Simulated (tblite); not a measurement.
# TeClF5 (SMILES F[Te](F)(F)(F)(F)Cl) at GFN2-xTB

What is the adiabatic ionisation energy of TeClF5 at GFN2-xTB? The job is set up through an ASE script.

The results are computed with tblite 0.8.0.

6 further runs of the same task are left out: 6 set aside as unsound or not needed.

### 1 The system as given

The species is TeClF5 (7 atoms), meant as a singlet with charge 0. SMILES: `F[Te](F)(F)(F)(F)Cl`. Geometry: a GFN2-xTB relaxation, a rough one for these elements and not checked as a minimum. The run starts from this shape.

Bond lengths: Te1–Cl2 2.273 Å, Te1–F3 1.888 Å, Te1–F4 1.918 Å, Te1–F5 1.917 Å, Te1–F6 1.917 Å, Te1–F7 1.917 Å. Some angles: Cl2–Te1–F3 180.0°, Cl2–Te1–F4 95.5°, Cl2–Te1–F5 95.5°, Cl2–Te1–F6 95.4°, Cl2–Te1–F7 95.4°, F3–Te1–F4 84.5°, F3–Te1–F5 84.5°, F3–Te1–F6 84.6°, F3–Te1–F7 84.6°, F4–Te1–F5 169.0°.

### 2 A structure relaxation at GFN2-xTB

input.xyz reads:

```xyz
7

Te    -0.000860    -0.000200     0.048740
Cl    -0.017930    -0.010930     2.322060
F      0.013020     0.009060    -1.839110
F      1.909500     0.005910    -0.119640
F     -1.907210    -0.005040    -0.149120
F     -0.004040     1.909030    -0.122300
F      0.007520    -1.907830    -0.140620
```

run.py reads:

```python
# GFN2-xTB geometry optimisation with ASE
import json
import numpy as np
from ase.io import read
from tblite.ase import TBLite
from ase.units import Hartree
from ase.units import Debye
from ase.optimize import BFGSLineSearch

molecule = read("input.xyz")
start = molecule.get_positions()

molecule.calc = TBLite(method="GFN2-xTB", multiplicity=1, guess="sad", verbosity=0)
opt = BFGSLineSearch(molecule, trajectory="opt.traj", logfile="-")
done = opt.run(fmax=0.05, steps=300)
print("converged:", done, "after", opt.nsteps, "steps")
print(f"Energy: {molecule.get_potential_energy() / Hartree:.6f} Eh")
print(f"Dipole: {np.linalg.norm(molecule.get_dipole_moment()) / Debye:.4f} D")
for a, q in zip(molecule, molecule.get_charges()):
    print(f"{a.symbol}{a.index + 1} {q:+.4f}")
print("Final positions (angstrom):")
for a in molecule:
    print(f"{a.symbol:<2} {a.x:12.6f} {a.y:12.6f} {a.z:12.6f}")
print(f"largest displacement {np.linalg.norm(molecule.positions - start, axis=1).max():.4f} angstrom")
json.dump(dict(energy=molecule.get_potential_energy(), forces=molecule.get_forces().tolist(), dipole=molecule.get_dipole_moment().tolist(), charges=molecule.get_charges().tolist(),
               symbols=molecule.get_chemical_symbols(), start=start.tolist(), final=molecule.positions.tolist(), success=bool(done)), open("results.json", "w"))
```

Started as:

```bash
$ python run.py
```

The log of the run:

```text
Step[ FC]     Time          Energy          fmax
BFGSLineSearch:    0[  0] hh:mm:ss     -854.426035       0.0254
converged: True after 0 steps
Energy: -31.399578 Eh
Dipole: 3.7241 D
Te1 +0.4537
Cl2 +0.1979
F3 -0.1092
F4 -0.1358
F5 -0.1354
F6 -0.1356
F7 -0.1356
Final positions (angstrom):
Te    -0.000860    -0.000200     0.048740
Cl    -0.017930    -0.010930     2.322060
F      0.013020     0.009060    -1.839110
F      1.909500     0.005910    -0.119640
F     -1.907210    -0.005040    -0.149120
F     -0.004040     1.909030    -0.122300
F      0.007520    -1.907830    -0.140620
largest displacement 0.0000 angstrom
```

Run time: 0.42 s. Hardware: 1 thread of Intel Xeon 6975P-C (Granite Rapids), shared host.

### 3 The doublet cation, same level

geom.xyz reads:

```xyz
7

Te    -0.000860    -0.000200     0.048740
Cl    -0.017930    -0.010930     2.322060
F      0.013020     0.009060    -1.839110
F      1.909500     0.005910    -0.119640
F     -1.907210    -0.005040    -0.149120
F     -0.004040     1.909030    -0.122300
F      0.007520    -1.907830    -0.140620
```

xtb_job.py reads:

```python
"""GFN2-xTB geometry optimisation with ASE"""
import json
import numpy as np
from ase.io import read
from tblite.ase import TBLite
from ase.units import Hartree
from ase.units import Debye
from ase.optimize import BFGSLineSearch

mol = read("geom.xyz")
start = mol.get_positions()

mol.calc = TBLite(method="GFN2-xTB", charge=1, multiplicity=2, guess="sad", verbosity=0)
opt = BFGSLineSearch(mol, trajectory="opt.traj", logfile="-")
done = opt.run(fmax=0.05, steps=300)
print("converged:", done, "after", opt.nsteps, "steps")
print(f"Energy: {mol.get_potential_energy() / Hartree:.6f} Eh")
print(f"Dipole: {np.linalg.norm(mol.get_dipole_moment()) / Debye:.4f} D")
for a, q in zip(mol, mol.get_charges()):
    print(f"{a.symbol}{a.index + 1} {q:+.4f}")
print("Final positions (angstrom):")
for a in mol:
    print(f"{a.symbol:<2} {a.x:12.6f} {a.y:12.6f} {a.z:12.6f}")
print(f"largest displacement {np.linalg.norm(mol.positions - start, axis=1).max():.4f} angstrom")
json.dump(dict(energy=mol.get_potential_energy(), forces=mol.get_forces().tolist(), dipole=mol.get_dipole_moment().tolist(), charges=mol.get_charges().tolist(),
               symbols=mol.get_chemical_symbols(), start=start.tolist(), final=mol.positions.tolist(), success=bool(done)), open("results.json", "w"))
```

Started as:

```bash
$ python xtb_job.py
```

The log of the run:

```text
Step[ FC]     Time          Energy          fmax
BFGSLineSearch:    0[  0] hh:mm:ss     -836.643707       0.8579
BFGSLineSearch:    1[  1] hh:mm:ss     -836.700759       0.3192
BFGSLineSearch:    2[  2] hh:mm:ss     -836.706043       0.1367
BFGSLineSearch:    3[  4] hh:mm:ss     -836.708351       0.0904
BFGSLineSearch:    4[  6] hh:mm:ss     -836.713103       0.1349
BFGSLineSearch:    5[  7] hh:mm:ss     -836.716572       0.0807
BFGSLineSearch:    6[  8] hh:mm:ss     -836.717730       0.0771
BFGSLineSearch:    7[  9] hh:mm:ss     -836.718028       0.0159
converged: True after 7 steps
Energy: -30.748821 Eh
Dipole: 5.7613 D
Te1 +0.4480
Cl2 +0.5507
F3 +0.0384
F4 -0.0093
F5 -0.0093
F6 -0.0093
F7 -0.0093
Final positions (angstrom):
Te     0.001811     0.000391    -0.120539
Cl    -0.017964    -0.011165     2.346013
F      0.015189     0.009538    -1.982774
F      1.894151     0.005993    -0.047103
F     -1.893461    -0.005336    -0.075097
F     -0.005371     1.894129    -0.051087
F      0.005645    -1.893549    -0.069401
largest displacement 0.1693 angstrom
```

Wall time 0.52 s (1 thread of Intel Xeon 6975P-C (Granite Rapids), shared host).

Step by step:

| step | energy from the first frame kept (eV) | largest force (eV/Å) |
| --- | --- | --- |
| 0 | 0.0000 | 0.8579 |
| 1 | -0.0571 | 0.3192 |
| 2 | -0.0623 | 0.1367 |
| 3 | -0.0646 | 0.0904 |
| 4 | -0.0694 | 0.1349 |
| 5 | -0.0729 | 0.0807 |
| 6 | -0.0740 | 0.0771 |
| 7 | -0.0743 | 0.0159 |

After the run. Bond lengths: Te1–Cl2 2.467 Å, Te1–F3 1.862 Å, Te1–F4 1.894 Å, Te1–F5 1.896 Å, Te1–F6 1.895 Å, Te1–F7 1.895 Å. Some angles: Cl2–Te1–F3 180.0°, Cl2–Te1–F4 88.2°, Cl2–Te1–F5 88.2°, Cl2–Te1–F6 88.2°, Cl2–Te1–F7 88.2°, F3–Te1–F4 91.8°, F3–Te1–F5 91.8°, F3–Te1–F6 91.8°, F3–Te1–F7 91.8°, F4–Te1–F5 176.4°.

### 4 Results

At GFN2-xTB:

| quantity | value |
| --- | --- |
| singlet TeClF5: total energy at the end | -31.39958 Eh |
| singlet TeClF5: dipole moment | 3.72 D |
| doublet cation: total energy at the end | -30.74882 Eh |
| adiabatic ionisation energy (to the doublet cation, no zero-point term) | 17.708 eV |

What this shows: No empirical shift is applied, and without it xTB methods put this difference several eV too high. The adiabatic ionisation energy (to the doublet cation, no zero-point term) is 17.71 eV (1709 kJ/mol). Mulliken charges (singlet TeClF5) run from -0.14 on F4 to +0.45 on Te1. The optimisation (doublet cation) took 7 steps and changed the energy by -0.074 eV.
